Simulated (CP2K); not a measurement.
**AlHBrCl (SMILES [Cl][AlH][Br]): PM6**

What is the vertical ionisation energy of AlHBrCl at PM6? 

The results are computed with CP2K 2026.2.

1 further run of the same task is left out (set aside as unsound or not needed).

## Step 1: The system as given

AlHBrCl has 4 atoms, charge 0, and is taken as a singlet. SMILES: `[Cl][AlH][Br]`. The shape comes from GFN2-xTB, which is rough for such elements, and wasn't checked as a minimum.

Bond lengths: Cl1–Al2 2.015 Å, Al2–Br3 2.248 Å, Al2–H4 1.518 Å. Angles: Cl1–Al2–Br3 124.7°, Cl1–Al2–H4 121.4°, Br3–Al2–H4 113.9°.

## Step 2: The energy at PM6

molecule.xyz

```xyz
4

Cl    -1.945570     0.150770    -0.572660
Al    -0.005860     0.135760    -0.026800
Br     1.126090    -1.692640     0.628540
H      0.825340     1.406110    -0.029080
```

gas.inp

```
&GLOBAL
 PROJECT gas
 RUN_TYPE ENERGY
 PRINT_LEVEL MEDIUM
&END
&FORCE_EVAL
 METHOD Quickstep
 &DFT
  CHARGE 0
  MULTIPLICITY 1
  &QS
   METHOD PM6
   EPS_DEFAULT 1.0E-10
   &SE
    &COULOMB
     CUTOFF [angstrom] 50
     RC_RANGE [angstrom] 0
    &END
    &EXCHANGE
     CUTOFF [angstrom] 50
     RC_RANGE [angstrom] 0
    &END
   &END
  &END
  &POISSON
   PERIODIC NONE
   POISSON_SOLVER ANALYTIC
  &END
  &SCF
   SCF_GUESS ATOMIC
   EPS_SCF 1.0E-07
   MAX_SCF 80
   &DIAGONALIZATION
    ALGORITHM STANDARD
   &END
   &MIXING
    METHOD DIRECT_P_MIXING
    ALPHA 0.4
   &END
  &END
  ! extra output
  &PRINT
   &MOMENTS
    PERIODIC F
    REFERENCE COM
    MAX_MOMENT 1
   &END
   &MO ON
    ENERGIES T
    OCCUPATION_NUMBERS T
    NDIGITS 6
    &EACH
     QS_SCF 0
    &END
    ADD_LAST NUMERIC
   &END
   &HIRSHFELD OFF
   &END
  &END
 &END
 ! structure
 &SUBSYS
  ! box in angstrom
  &CELL
   ABC [angstrom] 13.1 13.1 11.2
   PERIODIC NONE
  &END
  &TOPOLOGY
   COORD_FILE_NAME molecule.xyz
   COORD_FILE_FORMAT XYZ
   &CENTER_COORDINATES
   &END
  &END
 &END
&END
```

Started as:

```sh
$ OMP_NUM_THREADS=1 cp2k.psmp gas.inp > gas.out
```

Standard output:

```text
CP2K| version string:                                       CP2K version 2026.2
[...]
 GLOBAL| Method name                                                        CP2K
[...]
 GLOBAL| Run type                                                         ENERGY
[...]
                             - Atoms:                                          4
[...]
                             - Spherical basis functions:                     28
[...]
 Number of electrons:                                                         18
[...]
     1 P_Mix/Diag. 0.40E+00    0.0     0.68782569       -18.0279969384 -1.80E+01
[...]
    16 DIIS/Diag.  0.27E-07    0.0     0.00000005       -20.1928713837 -3.84E-13
  *** SCF run converged in    16 steps ***
  Core-core repulsion energy [eV]:                            484.59469544831506
  Core Hamiltonian energy [eV]:                              -868.34625714812887
  Two-electron integral energy [eV]:                         -331.44882537811873
  Electronic energy [eV]:                                   -1034.07066983718823
  Total energy [eV]:                                         -549.47597438887328
  Atomic reference energy [eV]:                               547.30231609074394
  Heat of formation [kcal/mol]:                               -50.12575512566769
[...]
 SE_DIPOLE| Moment [Debye]         -0.43470267      -1.26396071       0.11237039
 SE_DIPOLE| Derivative [a.u.]       0.00000000       0.00000000       0.00000000
 ENERGY| Total FORCE_EVAL ( QS ) energy [hartree]            -20.192871383734598
[...]
```

Wall time 0.22 s (1 thread of Arm Neoverse V2, shared host).

## Step 3: The doublet cation at the same level

molecule.xyz is that of step 2.

qs.inp

```
&GLOBAL
   PROJECT_NAME qs
   RUN_TYPE ENERGY
   PRINT_LEVEL MEDIUM
&END GLOBAL

&FORCE_EVAL
   METHOD Quickstep
   &DFT
      CHARGE 1
      MULTIPLICITY 2
      UNRESTRICTED_KOHN_SHAM T
      &QS
         METHOD PM6
         EPS_DEFAULT 1.0E-10
         &SE
            &COULOMB
               CUTOFF [angstrom] 50
               RC_RANGE [angstrom] 0
            &END COULOMB
            &EXCHANGE
               CUTOFF [angstrom] 50
               RC_RANGE [angstrom] 0
            &END EXCHANGE
         &END SE
      &END QS
      &POISSON
         PERIODIC NONE
         POISSON_SOLVER ANALYTIC
      &END POISSON
      # SCF settings
      &SCF
         SCF_GUESS ATOMIC
         EPS_SCF 1.0E-07
         MAX_SCF 150
         ADDED_MOS 2
         &DIAGONALIZATION
            ALGORITHM STANDARD
         &END DIAGONALIZATION
         &MIXING
            METHOD DIRECT_P_MIXING
            ALPHA 0.4
         &END MIXING
      &END SCF
      # extra output
      &PRINT
         &MOMENTS
            PERIODIC F
            REFERENCE COM
            MAX_MOMENT 1
         &END MOMENTS
         &MO ON
            ENERGIES T
            OCCUPATION_NUMBERS T
            NDIGITS 6
            &EACH
               QS_SCF 0
            &END EACH
            ADD_LAST NUMERIC
         &END MO
         &HIRSHFELD OFF
         &END HIRSHFELD
      &END PRINT
   &END DFT
   # atoms, cell and kinds
   &SUBSYS
      &CELL
         ABC [angstrom] 13.1 13.1 11.2
         PERIODIC NONE
      &END CELL
      &TOPOLOGY
         COORD_FILE_NAME molecule.xyz
         COORD_FILE_FORMAT XYZ
         &CENTER_COORDINATES
         &END CENTER_COORDINATES
      &END TOPOLOGY
   &END SUBSYS
&END FORCE_EVAL
```

Started as:

```sh
$ OMP_NUM_THREADS=1 cp2k.psmp qs.inp > qs.out
```

Standard output:

```text
CP2K| version string:                                       CP2K version 2026.2
[...]
 GLOBAL| Method name                                                        CP2K
[...]
 GLOBAL| Run type                                                         ENERGY
[...]
                             - Atoms:                                          4
[...]
                             - Spherical basis functions:                     28
[...]
 Number of electrons:                                                          9
[...]
     1 P_Mix/Diag. 0.40E+00    0.0     0.50940090       -19.7592724882 -1.98E+01
[...]
    26 DIIS/Diag.  0.45E-07    0.0     0.00000005       -19.8029908716 -2.49E-14
  *** SCF run converged in    26 steps ***
  Core-core repulsion energy [eV]:                            484.59469544831506
  Core Hamiltonian energy [eV]:                              -821.25685200646944
  Two-electron integral energy [eV]:                         -404.40925911344840
  Electronic energy [eV]:                                   -1023.46148156319350
  Total energy [eV]:                                         -538.86678611487855
  Atomic reference energy [eV]:                               547.30231609074394
  Heat of formation [kcal/mol]:                               194.52795790827665
[...]
 SE_DIPOLE| Moment [Debye]         -2.95839002       0.30014525      -0.88373099
 SE_DIPOLE| Derivative [a.u.]       0.00000000       0.00000000       0.00000000
 ENERGY| Total FORCE_EVAL ( QS ) energy [hartree]            -19.802990871595981
[...]
```

Wall time 0.26 s (1 thread of Arm Neoverse V2, shared host).

## Step 4: Outcome

Level: PM6.

| quantity | value |
| --- | --- |
| singlet AlHBrCl: total energy | -20.19287 Eh |
| singlet AlHBrCl: dipole moment | 1.34 D |
| singlet AlHBrCl: HOMO energy | -11.02 eV |
| singlet AlHBrCl: heat of formation | -50.1 kcal/mol |
| doublet cation: total energy | -19.80299 Eh |
| doublet cation: HOMO energy (highest over α and β) | -15.78 eV |
| doublet cation: LUMO energy (lowest over α and β) | -10.20 eV |
| doublet cation: heat of formation | 194.5 kcal/mol |
| vertical ionisation energy (to the doublet cation) | 10.609 eV |

What this shows: Removing an electron at fixed nuclei costs 10.61 eV (1024 kJ/mol).
